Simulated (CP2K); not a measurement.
**GFN0-xTB run of SnSiH6O3 (SMILES [OH][SnH]([OH])[O][SiH3])**

Aim: the energy change on altering one bond length of SnSiH6O3 at GFN0-xTB, from 2 runs. 

Program for the calculation: CP2K 2026.2.

### Step 1. The system as given

The species is SnSiH6O3 (11 atoms), meant as a singlet with charge 0. SMILES: `[OH][SnH]([OH])[O][SiH3]`. The shape comes from a force field and isn't a relaxed structure. This is one conformer, not always the lowest.

Bond lengths: O1–Sn2 1.969 Å, Sn2–O3 1.962 Å, Sn2–O4 1.940 Å, O4–Si5 1.663 Å, O1–H6 1.039 Å, Sn2–H7 1.729 Å, O3–H8 1.052 Å, Si5–H9 1.497 Å, Si5–H10 1.497 Å, Si5–H11 1.443 Å. Some angles: O1–Sn2–O3 108.6°, O1–Sn2–O4 109.1°, O3–Sn2–O4 108.8°, Sn2–O4–Si5 109.0°, O1–Sn2–H7 110.6°, O3–Sn2–H7 108.0°, O4–Sn2–H7 111.7°, Sn2–O1–H6 104.2°, Sn2–O3–H8 105.6°, O4–Si5–H9 112.1°.

### Step 2. Energy and forces at GFN0-xTB

File calc.inp:

```
&GLOBAL
  PROJECT_NAME calc
  RUN_TYPE ENERGY_FORCE
  PRINT_LEVEL MEDIUM
&END GLOBAL

&FORCE_EVAL
  METHOD QS
  &DFT
    CHARGE 0
    MULTIPLICITY 1
    &QS
      METHOD XTB
      EPS_DEFAULT 1.0E-10
      &XTB
        GFN_TYPE 0
        CHECK_ATOMIC_CHARGES F
      &END XTB
    &END QS
    &POISSON
      PERIODIC NONE
      POISSON_SOLVER ANALYTIC
    &END POISSON
    &SCF
      SCF_GUESS ATOMIC
      EPS_SCF 1.0E-06
      MAX_SCF 150
      ADDED_MOS 2
      &DIAGONALIZATION
        ALGORITHM STANDARD
      &END DIAGONALIZATION
      &MIXING
        METHOD DIRECT_P_MIXING
        ALPHA 0.4
      &END MIXING
      &SMEAR ON
        METHOD FERMI_DIRAC
        ELECTRONIC_TEMPERATURE [K] 300
      &END SMEAR
    &END SCF
    &PRINT
      &MOMENTS
        PERIODIC F
        REFERENCE COM
        MAX_MOMENT 1
      &END MOMENTS
      &MO ON
        ENERGIES T
        OCCUPATION_NUMBERS T
        NDIGITS 6
        &EACH
          QS_SCF 0
        &END EACH
        ADD_LAST NUMERIC
      &END MO
      &HIRSHFELD OFF
      &END HIRSHFELD
    &END PRINT
  &END DFT
  &SUBSYS
    &CELL
      ABC [angstrom] 15.5 16.4 16.8
      PERIODIC NONE
    &END CELL
    &COORD
      SCALED T
      O    0.49868710   0.61377134   0.48926190
      Sn   0.45905484   0.51575305   0.43236310
      O    0.55937742   0.46236280   0.38385714
      O    0.40682258   0.44121037   0.50801190
      Si   0.47780968   0.42030793   0.57940476
      H    0.44481613   0.63287500   0.52099405
      H    0.38819677   0.54172256   0.35706548
      H    0.61180323   0.47600305   0.42135119
      H    0.44015806   0.36712500   0.64293452
      H    0.50404194   0.49705793   0.62119048
      H    0.55267419   0.38047256   0.54635714
    &END COORD
  &END SUBSYS
  &PRINT
    &FORCES ON
    &END FORCES
  &END PRINT
&END FORCE_EVAL
```

Run with:

```bash
$ OMP_NUM_THREADS=1 cp2k.psmp calc.inp > calc.out
```

The program printed:

```text
CP2K| version string:                                       CP2K version 2026.2
[...]
 GLOBAL| Method name                                                        CP2K
[...]
 GLOBAL| Run type                                                   ENERGY_FORCE
[...]
                             - Atoms:                                         11
[...]
                             - Spherical basis functions:                     42
[...]
 Number of electrons:                                                         32
[...]
  Fermi energy:                                                -0.29352780385357
[...]
 TB_DIPOLE| Moment [Debye]         -0.57431120       0.15743133       0.20854163
 TB_DIPOLE| Derivative [a.u.]       0.00000000       0.00000000       0.00000000
[...]
 ENERGY| Total FORCE_EVAL ( QS ) energy [hartree]            -17.277036235902379
 FORCES| Atomic forces [hartree/bohr]
 FORCES|   Atom     x               y               z               |f|
 FORCES|      1 -3.70541980E-02  9.90685038E-03  2.02513620E-02   4.33736894E-02
 FORCES|      2  4.45593712E-05  7.70759727E-03 -1.38374813E-02   1.58393475E-02
 FORCES|      3  3.36769853E-02  1.46436754E-02  3.13209668E-02   4.82657179E-02
 FORCES|      4  1.31414528E-02 -7.03844079E-03  1.88121288E-02   2.40027836E-02
 FORCES|      5 -1.95360253E-02  7.72556742E-03 -2.64163484E-04   2.10097706E-02
 FORCES|      6  3.61810598E-02 -1.09765824E-02 -2.12836519E-02   4.33883428E-02
 FORCES|      7  4.18784405E-03 -4.78931159E-03  6.85258720E-03   9.35058793E-03
 FORCES|      8 -3.64315223E-02 -1.14863785E-02 -2.97841997E-02   4.84385307E-02
 FORCES|      9  1.13673277E-03  4.77035916E-03 -9.09560952E-03   1.03333731E-02
 FORCES|     10 -7.04053514E-04 -7.08934405E-03 -2.78365517E-03   7.64874019E-03
 FORCES|     11  5.35716493E-03 -3.37399233E-03 -1.88283633E-04   6.33391594E-03
 FORCES| Sum    -8.50014503E-17  1.21430643E-17  2.51697534E-16
 FORCES| Total atomic force                                       2.65940500E-16
[...]
```

Wall time 0.27 s (1 thread of Arm Neoverse V1, shared host).

### Step 3. The distorted shape

File job.inp:

```
&GLOBAL
    PROJECT job
    RUN_TYPE ENERGY_FORCE
    PRINT_LEVEL MEDIUM
&END

&FORCE_EVAL
    METHOD QUICKSTEP
    &DFT
        &QS
            METHOD XTB
            EPS_DEFAULT 1.0E-10
            &XTB
                GFN_TYPE 0
                CHECK_ATOMIC_CHARGES F
            &END
        &END
        &POISSON
            PERIODIC NONE
            POISSON_SOLVER ANALYTIC
        &END
        &SCF
            SCF_GUESS ATOMIC
            EPS_SCF 1.0E-06
            MAX_SCF 150
            ADDED_MOS 2
            &DIAGONALIZATION
                ALGORITHM STANDARD
            &END
            &MIXING
                METHOD DIRECT_P_MIXING
                ALPHA 0.4
            &END
            &SMEAR ON
                METHOD FERMI_DIRAC
                ELECTRONIC_TEMPERATURE [K] 300
            &END
        &END
        &PRINT
            &MOMENTS
                PERIODIC F
                REFERENCE COM
                MAX_MOMENT 1
            &END
            &MO ON
                ENERGIES T
                OCCUPATION_NUMBERS T
                NDIGITS 6
                &EACH
                    QS_SCF 0
                &END
                ADD_LAST NUMERIC
            &END
            &HIRSHFELD OFF
            &END
        &END
    &END
    &SUBSYS
        &CELL
            ABC 15.5 16.4 16.9
            PERIODIC NONE
        &END
        &COORD
            SCALED T
            O    0.49868710   0.61643058   0.48616763
            Sn   0.45905484   0.51841229   0.42960550
            O    0.55937742   0.46502204   0.38138657
            O    0.40682258   0.44386960   0.50480669
            Si   0.47780968   0.42296716   0.57577710
            H    0.44481613   0.63553424   0.51771201
            H    0.38819677   0.54438180   0.35475343
            H    0.61180323   0.47866229   0.41865876
            H    0.43639277   0.36446576   0.64524657
            H    0.50404194   0.49971716   0.61731556
            H    0.55267419   0.38313180   0.54292503
        &END
    &END
    &PRINT
        &FORCES ON
        &END
    &END
&END
```

Run with:

```bash
$ OMP_NUM_THREADS=1 cp2k.psmp -i job.inp > job.out 2>&1
```

The program printed:

```text
CP2K| version string:                                       CP2K version 2026.2
[...]
 GLOBAL| Method name                                                        CP2K
[...]
 GLOBAL| Run type                                                   ENERGY_FORCE
[...]
                             - Atoms:                                         11
[...]
                             - Spherical basis functions:                     42
[...]
 Number of electrons:                                                         32
[...]
  Fermi energy:                                                -0.29367830480560
[...]
 TB_DIPOLE| Moment [Debye]         -0.30499557       0.58844185      -0.31399599
 TB_DIPOLE| Derivative [a.u.]       0.00000000       0.00000000       0.00000000
[...]
 ENERGY| Total FORCE_EVAL ( QS ) energy [hartree]            -17.270502814028749
 FORCES| Atomic forces [hartree/bohr]
 FORCES|   Atom     x               y               z               |f|
 FORCES|      1 -3.70742946E-02  9.85323219E-03  2.02479295E-02   4.33770464E-02
 FORCES|      2  2.62501425E-06  7.70417239E-03 -1.38261197E-02   1.58276930E-02
 FORCES|      3  3.36214533E-02  1.46384665E-02  3.13481297E-02   4.82430520E-02
 FORCES|      4  1.35900681E-02 -7.90047077E-03  2.04188350E-02   2.57689001E-02
 FORCES|      5 -2.68236804E-02 -2.16219325E-03  1.17171092E-02   2.93509038E-02
 FORCES|      6  3.61761500E-02 -1.09660899E-02 -2.12784313E-02   4.33790340E-02
 FORCES|      7  4.20175439E-03 -4.84667154E-03  6.94030717E-03   9.45054647E-03
 FORCES|      8 -3.64256499E-02 -1.14822521E-02 -2.97762225E-02   4.84282305E-02
 FORCES|      9  1.09063102E-02  1.85730671E-02 -2.52890117E-02   3.32180754E-02
 FORCES|     10 -2.00851257E-03 -8.99249672E-03 -1.84286592E-03   9.39655654E-03
 FORCES|     11  3.83377653E-03 -4.41876381E-03  1.34034050E-03   6.00165217E-03
 FORCES| Sum    -4.84855212E-16  1.47451495E-17 -9.17235038E-17
 FORCES| Total atomic force                                       4.93675194E-16
[...]
```

Run time: 0.26 s. Hardware: 1 thread of Arm Neoverse V1, shared host.

### Step 4. Results

At GFN0-xTB:

```
                                                          quantity         value
                                         first shape: total energy  -17.27704 Eh
            first shape: dipole moment (from atomic charges alone)        0.63 D
                                          first shape: HOMO energy     -11.75 eV
                                          first shape: LUMO energy      -7.11 eV
                                        first shape: HOMO–LUMO gap       4.64 eV
                                    first shape: dispersion energy  -9.03 kJ/mol
                             first shape: largest force on an atom    2.491 eV/Å
                                     distorted shape: total energy  -17.27050 Eh
        distorted shape: dipole moment (from atomic charges alone)        0.73 D
                                      distorted shape: HOMO energy     -11.75 eV
                                      distorted shape: LUMO energy      -7.11 eV
                                    distorted shape: HOMO–LUMO gap       4.64 eV
                                distorted shape: dispersion energy  -8.98 kJ/mol
                         distorted shape: largest force on an atom    2.490 eV/Å
energy change with the Si5–H9 bond stretched from 1.497 to 1.647 Å      0.178 eV
```

What this shows: With the Si5–H9 bond stretched from 1.497 to 1.647 Å the energy rises by 0.18 eV (4.1 kcal/mol). The first shape isn't relaxed at this level, so the change isn't measured from a minimum. The largest force (first shape) is 2.49 eV/Å: the shape isn't a stationary point for this species at this level. The dipole (first shape) comes from point charges on the atoms alone, without atomic dipoles, so it is partial. The dipole (distorted shape) comes from point charges on the atoms alone, without atomic dipoles, so it is partial.
